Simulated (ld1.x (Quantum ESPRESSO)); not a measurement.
# Pseudopotential generation for Cr: TM, PBEsol

Task: generate the file, and judge it by its errors in other configurations, its logarithmic derivatives, its ghosts and its cutoff.

The numbers are computed with ld1.x (Quantum ESPRESSO) 7.5 (PBEsol, scalar-relativistic, spin-unpolarised reference atom).

## 1. The design

Typed settings, in words:

```
element                 : chromium (Cr, Z = 24)
type                    : norm-conserving Troullier–Martins (Kleinman–Bylander form)
frozen core             : [Ar]
valence charge          : 6
reference configuration : 3d4.5 4s0 4p0 (charge +1.5)
partial waves           : 4s (bound, empty): rc 2.65 bohr; 3d (bound): rc 1.55 bohr; 4p (bound, empty): rc 2.05 bohr
local potential         : the p channel
core correction         : not asked for
```

The nodes and maxima of the atom's own shells, from an earlier all-electron run, set the scale for the radii.

All-electron outer shells of the reference configuration (PBEsol, scalar-relativistic, ld1.x):

| shell | level (eV) | outermost node (bohr) | outermost maximum (bohr) |
| --- | --- | --- | --- |
| 3s | -87.29 | 0.36 | 0.78 |
| 3p | -58.83 | 0.33 | 0.80 |
| 3d | -15.86 | – | 0.83 |
| 4s | -13.89 | 1.11 | 2.45 |
| 4p | -9.30 | 1.22 | 3.00 |

## 2. The generation run

Cr.in

```
 &input
   title='Cr', zed=24., rel=1, dft='PBESOL', iswitch=3,
   config='[Ar] 3d4.5 4s0 4p0',
   nld=3, rlderiv=2.90, eminld=-3.0, emaxld=5.0, deld=0.02
 /
 &inputp
   pseudotype=2, tm=.true., lloc=1,
   nlcc=.false.,
   file_pseudopw='Cr.UPF', file_wfcaegen='ae.wfc', file_wfcncgen='nc.wfc', file_beta='beta', file_chi='chi'
 /
3
4S  1  0   0.00   0.00  2.65  2.65  0.0
3D  3  2   4.50   0.00  1.55  1.55  0.0
4P  2  1   0.00   0.00  2.05  2.05  0.0
 &test
   configts(1)='3d4.5 4s0 4p0'
 /
```

Run with:

```
$ ld1.x < Cr.in > Cr.out
```

What the program wrote to Cr.out (without the banner and most projector matrices):

```text
     Program LD1 v.7.5
     --------------------------- All-electron run ----------------------------

     Cr
     scalar relativistic calculation

     atomic number is 24.00
     dft =PBESOL   lsd =0 sic =0 latt =0  beta=0.20 tr2=1.0E-14
     Exchange-correlation= PBESOL
                           (   1   4  10   8   0   0   0)
     mesh =1183 r(mesh) =  99.18097 a.u. xmin = -7.00 dx = 0.01250
     1 Ry =  13.60569312 eV, c = 137.03599908

     n l     nl                  e(Ry)          e(Ha)          e(eV)
     1 0     1S 1( 2.00)      -432.7536      -216.3768     -5887.9120
     2 0     2S 1( 2.00)       -49.9638       -24.9819      -679.7921
     2 1     2P 1( 6.00)       -42.1697       -21.0849      -573.7483
     3 0     3S 1( 2.00)        -6.4159        -3.2079       -87.2927
     3 1     3P 1( 6.00)        -4.3239        -2.1619       -58.8290
     3 2     3D 1( 4.50)        -1.1655        -0.5827       -15.8572
     4 0     4S 1( 0.00)        -1.0210        -0.5105       -13.8917
     4 1     4P 1( 0.00)        -0.6833        -0.3417        -9.2971

     final scf error:  4.9E-15 reached in  25 iterations

     Etot =   -2097.932824 Ry,   -1048.966412 Ha,  -28543.830193 eV

     Ekin =    2118.961759 Ry,    1059.480880 Ha,   28829.943437 eV
     Encl =   -4987.060224 Ry,   -2493.530112 Ha,  -67852.410993 eV
     Eh   =     864.601343 Ry,     432.300671 Ha,   11763.500542 eV
     Exc  =     -94.435702 Ry,     -47.217851 Ha,   -1284.863179 eV

     normalization and overlap integrals

     s(1S/1S) =  1.000000  <r> =   0.0636  <r2> =    0.0054  r(max) =   0.0417
     s(2S/2S) =  1.000000  <r> =   0.2934  <r2> =    0.1017  r(max) =   0.2428
     s(2P/2P) =  1.000000  <r> =   0.2600  <r2> =    0.0832  r(max) =   0.1988
     s(3S/3S) =  1.000000  <r> =   0.9020  <r2> =    0.9398  r(max) =   0.7764
     s(3P/3P) =  1.000000  <r> =   0.9639  <r2> =    1.0968  r(max) =   0.7961
     s(3D/3D) =  1.000000  <r> =   1.3062  <r2> =    2.2470  r(max) =   0.8265
     s(4S/4S) =  1.000000  <r> =   2.8584  <r2> =    9.3013  r(max) =   2.4521
     s(4P/4P) =  1.000000  <r> =   3.5127  <r2> =   14.1049  r(max) =   2.9950

     ------------------------ End of All-electron run ------------------------

     --------------------- Generating NC pseudopotential ---------------------

      Generating local pot.: lloc=1, matching radius rcloc =   2.0500

      Wfc   4S  rcut= 2.643  Using Troullier-Martins method

      Wfc   3D  rcut= 1.564  Using Troullier-Martins method

     ------------------- End of pseudopotential generation -------------------

     [... the all-electron block is printed once more ...]


     Computing logarithmic derivative in   2.90292
     Computing logarithmic derivative in   2.90292
     Computing the partial wave expansion
     R is outside the sphere for l=    0 j= 0.00
       no projector for channel:   1
     R is outside the sphere for l=    2 j= 0.00

     ---------------------- Testing the pseudopotential ----------------------

     Cr
     scalar relativistic calculation

     atomic number is 24.00   valence charge is  6.00
     dft =PBESOL   lsd =0 sic =0 latt =0  beta=0.20 tr2=1.0E-14
     mesh =1183 r(mesh) =  99.18097 xmin = -7.00 dx = 0.01250

     n l     nl             e AE (Ry)        e PS (Ry)    De AE-PS (Ry)
     3 2     3D   1( 4.50)       -1.16549       -1.16549        0.00000
     1 0     4S   1( 0.00)       -1.02102       -1.02102        0.00000
     2 1     4P   1( 0.00)       -0.68332       -0.68332       -0.00000

     eps = 6.5E-15  iter =  4

     Etot =   -2097.932824 Ry,   -1048.966412 Ha,  -28543.830193 eV
     Etotps =   -18.202773 Ry,      -9.101387 Ha,    -247.661350 eV

     Ekin =      38.813511 Ry,      19.406755 Ha,     528.084717 eV
     Encl =     -38.385563 Ry,     -19.192782 Ha,    -522.262194 eV
     Ehrt =      14.194662 Ry,       7.097331 Ha,     193.128209 eV
     Ecxc =      -4.138641 Ry,      -2.069321 Ha,     -56.309083 eV
     Epseu=     -28.686741 Ry,     -14.343371 Ha,    -390.302998 eV

     ---------------------- End of pseudopotential test ----------------------
```

It took 2.1 s on 1 thread of Neoverse-V1, shared host. (Generation and the later configuration tests together.)

All-electron and pseudo partial waves u(r) = r·R(r), from the program's wave files:

| r (bohr) | 4p AE | 4p PS |
| --- | --- | --- |
| 0.132 | 0.1455 | 0.0092 |
| 0.265 | 0.0701 | 0.0348 |
| 0.398 | -0.0936 | 0.0703 |
| 0.530 | -0.2106 | 0.1070 |
| 0.663 | -0.2550 | 0.1380 |
| 0.795 | -0.2387 | 0.1592 |
| 0.928 | -0.1826 | 0.1717 |
| 1.060 | -0.1051 | 0.1796 |
| 1.193 | -0.0175 | 0.1885 |
| 1.325 | 0.0707 | 0.2033 |
| 1.458 | 0.1562 | 0.2283 |
| 1.590 | 0.2347 | 0.2655 |
| 1.723 | 0.3059 | 0.3144 |
| 1.855 | 0.3680 | 0.3690 |
| 1.988 | 0.4218 | 0.4218 |
| 2.120 | 0.4667 | 0.4667 |
| 2.252 | 0.5035 | 0.5035 |
| 2.385 | 0.5329 | 0.5329 |
| 2.518 | 0.5551 | 0.5551 |
| 2.650 | 0.5708 | 0.5708 |
| 2.782 | 0.5808 | 0.5808 |
| 2.915 | 0.5857 | 0.5857 |
| 3.048 | 0.5860 | 0.5860 |
| 3.180 | 0.5825 | 0.5825 |
| 3.312 | 0.5755 | 0.5755 |
| 3.445 | 0.5656 | 0.5656 |

## 3. Transferability test

Cr.test.in

```
 &input
   title='Cr', zed=24., rel=1, dft='PBESOL', iswitch=2,
   config='[Ar] 3d4.5 4s0 4p0'
 /
 &test
   file_pseudo='Cr.UPF', nconf=8,
   configts(1)='3d4.5 4s0 4p0',
   configts(2)='3d5 4s1 4p0',
   configts(3)='3d5 4s0 4p0',
   configts(4)='3d4 4s0 4p0',
   configts(5)='3d5 4s0.5 4p0',
   configts(6)='3d4 4s1 4p0',
   configts(7)='3d3 4s0 4p0',
   configts(8)='3d6 4s0 4p0'
 /
```

Run with:

```
$ ld1.x < Cr.test.in > Cr.test.out
```

Cr.test.out, the pseudopotential blocks, each with the warnings that came before it:

```text
     ---------------------- Testing the pseudopotential ----------------------

     Cr
     scalar relativistic calculation

     atomic number is 24.00   valence charge is  6.00
     dft =PBESOL   lsd =0 sic =0 latt =0  beta=0.20 tr2=1.0E-14
     mesh =1183 r(mesh) =  99.18097 xmin = -7.00 dx = 0.01250

     n l     nl             e AE (Ry)        e PS (Ry)    De AE-PS (Ry)
     3 2     3D   1( 4.50)       -1.16549       -1.16549        0.00000
     1 0     4S   1( 0.00)       -1.02102       -1.02102        0.00000
     2 1     4P   1( 0.00)       -0.68332       -0.68332       -0.00000

     eps = 6.5E-15  iter =  4

     Etot =   -2097.932824 Ry,   -1048.966412 Ha,  -28543.830193 eV
     Etotps =   -18.202772 Ry,      -9.101386 Ha,    -247.661335 eV

     Ekin =      38.813511 Ry,      19.406755 Ha,     528.084718 eV
     Encl =     -38.385563 Ry,     -19.192781 Ha,    -522.262186 eV
     Ehrt =      14.194661 Ry,       7.097331 Ha,     193.128205 eV
     Ecxc =      -4.138641 Ry,      -2.069321 Ha,     -56.309082 eV
     Epseu=     -28.686741 Ry,     -14.343370 Ha,    -390.302989 eV

     ---------------------- End of pseudopotential test ----------------------

     Warning: convergence not achieved
     ---------------------- Testing the pseudopotential ----------------------

     Cr
     [...]
     n l     nl             e AE (Ry)        e PS (Ry)    De AE-PS (Ry)
     3 2     3D   1( 5.00)       -0.21523       -0.21055       -0.00468
     1 0     4S   1( 1.00)       -0.29513       -0.30085        0.00572  !
     2 1     4P   1( 0.00)       -0.07013       -0.07341        0.00328

     eps = 2.8E-12  iter =201

     Etot =   -2098.907094 Ry,   -1049.453547 Ha,  -28557.085811 eV
     Etotps =   -19.180398 Ry,      -9.590199 Ha,    -260.962602 eV
     dEtot_ae =      -0.974270 Ry
     dEtot_ps =      -0.977625 Ry,   Delta E=       0.003355 Ry

     [...]
     ---------------------- End of pseudopotential test ----------------------

     ---------------------- Testing the pseudopotential ----------------------

     Cr
     [...]
     n l     nl             e AE (Ry)        e PS (Ry)    De AE-PS (Ry)
     3 2     3D   1( 5.00)       -0.72348       -0.71173       -0.01175  !
     1 0     4S   1( 0.00)       -0.72336       -0.72955        0.00619  !
     2 1     4P   1( 0.00)       -0.43085       -0.43605        0.00520  !

     eps = 4.3E-15  iter =  9

     Etot =   -2098.401970 Ry,   -1049.200985 Ha,  -28550.213258 eV
     Etotps =   -18.668373 Ry,      -9.334187 Ha,    -253.996158 eV
     dEtot_ae =      -0.469147 Ry
     dEtot_ps =      -0.465601 Ry,   Delta E=      -0.003546 Ry

     [...]
     ---------------------- End of pseudopotential test ----------------------

     ---------------------- Testing the pseudopotential ----------------------

     Cr
     [...]
     n l     nl             e AE (Ry)        e PS (Ry)    De AE-PS (Ry)
     3 2     3D   1( 4.00)       -1.67673       -1.70090        0.02416  !
     1 0     4S   1( 0.00)       -1.35405       -1.34905       -0.00500
     2 1     4P   1( 0.00)       -0.97237       -0.97036       -0.00201

     eps = 9.3E-15  iter =  7

     Etot =   -2097.224933 Ry,   -1048.612467 Ha,  -28534.198853 eV
     Etotps =   -17.489247 Ry,      -8.744623 Ha,    -237.953326 eV
     dEtot_ae =       0.707890 Ry
     dEtot_ps =       0.713525 Ry,   Delta E=      -0.005635 Ry

     [...]
     ---------------------- End of pseudopotential test ----------------------

     Warning: convergence not achieved
     ---------------------- Testing the pseudopotential ----------------------

     Cr
     [...]
     n l     nl             e AE (Ry)        e PS (Ry)    De AE-PS (Ry)
     3 2     3D   1( 5.00)       -0.45675       -0.44963       -0.00712  !
     1 0     4S   1( 0.50)       -0.50322       -0.51047        0.00724  !
     2 1     4P   1( 0.00)       -0.24266       -0.24798        0.00532  !

     eps = 1.3E-12  iter =201

     Etot =   -2098.708153 Ry,   -1049.354077 Ha,  -28554.379090 eV
     Etotps =   -18.978147 Ry,      -9.489074 Ha,    -258.210845 eV
     dEtot_ae =      -0.775330 Ry
     dEtot_ps =      -0.775375 Ry,   Delta E=       0.000045 Ry

     [...]
     ---------------------- End of pseudopotential test ----------------------

     Warning: convergence not achieved
     ---------------------- Testing the pseudopotential ----------------------

     Cr
     [...]
     n l     nl             e AE (Ry)        e PS (Ry)    De AE-PS (Ry)
     3 2     3D   1( 4.00)       -1.01642       -1.04282        0.02640  !
     1 0     4S   1( 1.00)       -0.83831       -0.84285        0.00454
     2 1     4P   1( 0.00)       -0.51406       -0.51735        0.00329

     eps = 2.3E-12  iter =201

     Etot =   -2098.318407 Ry,   -1049.159204 Ha,  -28549.076322 eV
     Etotps =   -18.584876 Ry,      -9.292438 Ha,    -252.860119 eV
     dEtot_ae =      -0.385583 Ry
     dEtot_ps =      -0.382104 Ry,   Delta E=      -0.003480 Ry

     [...]
     ---------------------- End of pseudopotential test ----------------------

     ---------------------- Testing the pseudopotential ----------------------

     Cr
     [...]
     n l     nl             e AE (Ry)        e PS (Ry)    De AE-PS (Ry)
     3 2     3D   1( 3.00)       -2.87214       -2.95249        0.08035  !
     1 0     4S   1( 0.00)       -2.10962       -2.09531       -0.01431  !
     2 1     4P   1( 0.00)       -1.64511       -1.68057        0.03545  !

     eps = 9.5E-15  iter =  7

     Etot =   -2094.968151 Ry,   -1047.484076 Ha,  -28503.493771 eV
     Etotps =   -15.179153 Ry,      -7.589577 Ha,    -206.522901 eV
     dEtot_ae =       2.964672 Ry
     dEtot_ps =       3.023619 Ry,   Delta E=      -0.058947 Ry

     [...]
     ---------------------- End of pseudopotential test ----------------------

     ---------------------- Testing the pseudopotential ----------------------

     Cr
     [...]
     n l     nl             e AE (Ry)        e PS (Ry)    De AE-PS (Ry)
     3 2     3D   1( 6.00)       -0.09639       -0.09459       -0.00180
     1 0     4S   1( 0.00)       -0.25962       -0.27678        0.01716  !
     2 1     4P   1( 0.00)       -0.05825       -0.06881        0.01056  !

     eps = 3.2E-15  iter = 13

     Etot =   -2098.780141 Ry,   -1049.390070 Ha,  -28555.358530 eV
     Etotps =   -19.037474 Ry,      -9.518737 Ha,    -259.018030 eV
     dEtot_ae =      -0.847317 Ry
     dEtot_ps =      -0.834702 Ry,   Delta E=      -0.012615 Ry

     [...]
     ---------------------- End of pseudopotential test ----------------------
```

Excitation and ionisation energies from 3d4.5 4s0 4p0, with the error of the potential. A star marks tests that logged a warning.

| valence configuration | charge | ΔE all-electron (eV) | error AE − PS (meV) |
| --- | --- | --- | --- |
| 3d5 4s1 4p0 * | 0 | -13.256 | +46 |
| 3d5 4s0 4p0 | +1 | -6.383 | -48 |
| 3d4 4s0 4p0 | +2 | 9.631 | -77 |
| 3d5 4s0.5 4p0 * | +0.5 | -10.549 | +0.6 |
| 3d4 4s1 4p0 * | +1 | -5.246 | -47 |
| 3d3 4s0 4p0 | +3 | 40.336 | -802 |
| 3d6 4s0 4p0 | 0 | -11.528 | -172 |

## 4. Scattering by logarithmic derivatives

Taken from the files of the generation run. The phase is arctan(r·u′/u) with u = r·R, unwrapped, with energies in Ry. A pole is an energy at which the radial function vanishes at the test radius. The pseudo phase is shifted by a multiple of π to meet the all-electron one at the reference energy. Levels narrower than the energy grid can be missing from the poles. The last column is the largest difference on the grid between −1 and +1 Ry.

```tsv
channel	radius (bohr)	reference (Ry)	poles AE	poles PS	window around the reference with phases within 0.05 rad (Ry)	largest difference near zero (rad)
s	2.90	-1.02	0.33	0.32	below 2.6	0.003
p	2.90	-0.68	1.17	0.73, 3.29	below 0.4	0.090
d	2.90	-1.17	-1.05, 2.63	-1.05, 4.25	below -0.4	0.988
```

Phases (rad) along the scan:

| E (Ry) | d AE | d PS | s AE | s PS |
| --- | --- | --- | --- | --- |
| -3.00 | 1.346 | 1.348 | 1.289 | 1.288 |
| -2.52 | 1.316 | 1.319 | 1.230 | 1.229 |
| -2.04 | 1.266 | 1.272 | 1.115 | 1.114 |
| -1.56 | 1.130 | 1.143 | 0.799 | 0.798 |
| -1.08 | -1.512 | -1.507 | -0.412 | -0.412 |
| -0.60 | -1.870 | -1.839 | -1.252 | -1.252 |
| -0.12 | -2.081 | -1.986 | -1.474 | -1.475 |
| 0.36 | -2.627 | -2.236 | -1.576 | -1.578 |
| 0.84 | -3.881 | -2.893 | -1.645 | -1.648 |
| 1.32 | -4.399 | -3.892 | -1.708 | -1.713 |
| 1.80 | -4.575 | -4.321 | -1.783 | -1.793 |
| 2.28 | -4.666 | -4.492 | -1.900 | -1.922 |
| 2.76 | -4.728 | -4.581 | -2.163 | -2.232 |
| 3.24 | -4.782 | -4.638 | -3.044 | -3.267 |
| 3.72 | -4.839 | -4.678 | -4.087 | -4.169 |
| 4.20 | -4.918 | -4.710 | -4.401 | -4.431 |
| 4.68 | -5.064 | -4.737 | -4.525 | -4.542 |

## 5. Plane-wave convergence, by spherical Bessel functions

A separate test, outside the generator: the pseudo-atom's Hamiltonian at the reference potential is diagonalised in spherical Bessel functions j_l(qr) that vanish at 20 bohr, with q² up to the cutoff.

All-electron valence levels (Ry): 4s -1.0210, 3d -1.1655, 4p -0.6833. The lowest levels of each channel (Ry) by cutoff; the last column sums, over occupied levels, occupation times the distance from the level at 400 Ry. A positive value at high cutoff is not a bound level.

```csv
cutoff (Ry),s #1,s #2,d #1,p #1,f #1,Σ f·Δε (mRy)
8,-8.8405,-1.0174,-0.3538,-0.6595,-0.1511,3652.7
12,-12.8093,-1.0189,-0.3546,-0.6609,-0.1511,3648.9
18,-14.1624,-1.0208,-0.3628,-0.6724,-0.1511,3612.3
30,-14.2528,-1.0210,-0.4386,-0.6831,-0.1511,3270.8
40,-14.3199,-1.0210,-0.7343,-0.6832,-0.1511,1940.4
50,-14.3311,-1.0210,-0.9878,-0.6832,-0.1511,799.6
60,-14.3416,-1.0210,-1.0988,-0.6832,-0.1511,299.9
90,-14.3586,-1.0210,-1.1645,-0.6833,-0.1511,4.5
110,-14.3600,-1.0210,-1.1653,-0.6833,-0.1511,0.8
140,-14.3622,-1.0210,-1.1654,-0.6833,-0.1511,0.5
400,-14.3634,-1.0210,-1.1655,-0.6833,-0.1511,0.0
```

The sum stays within 10 mRy from 90 Ry and within 1 mRy from 110 Ry. The sum leaves out empty levels, which can need more. Ghost test: ghost state, bound below the all-electron valence or empty levels of the same l: s at -195.4 eV.

## 6. Outcome

| quantity | value |
| --- | --- |
| cutoffs for 10 and 1 mRy, occupied levels | 90 Ry and 110 Ry |
| bound ghosts | s at -195.42 eV |
| largest test error (AE − PS) | -802 meV, for 3d3 4s0 4p0 |
| largest phase difference near zero energy, channels read | 0.988 rad |

It has a bound ghost (s), a state that the atom doesn't have, and that rules the file out. The worst unpolarised test, 3d3 4s0 4p0, is off by 802 meV on 40.3 eV; by total energies transferability rates as poor. The potential is hard: the looser tolerance needs 90 Ry. Of the channels read, d scatters worst near zero energy, by up to 0.99 rad. All of this concerns the isolated atom, not yet a solid.
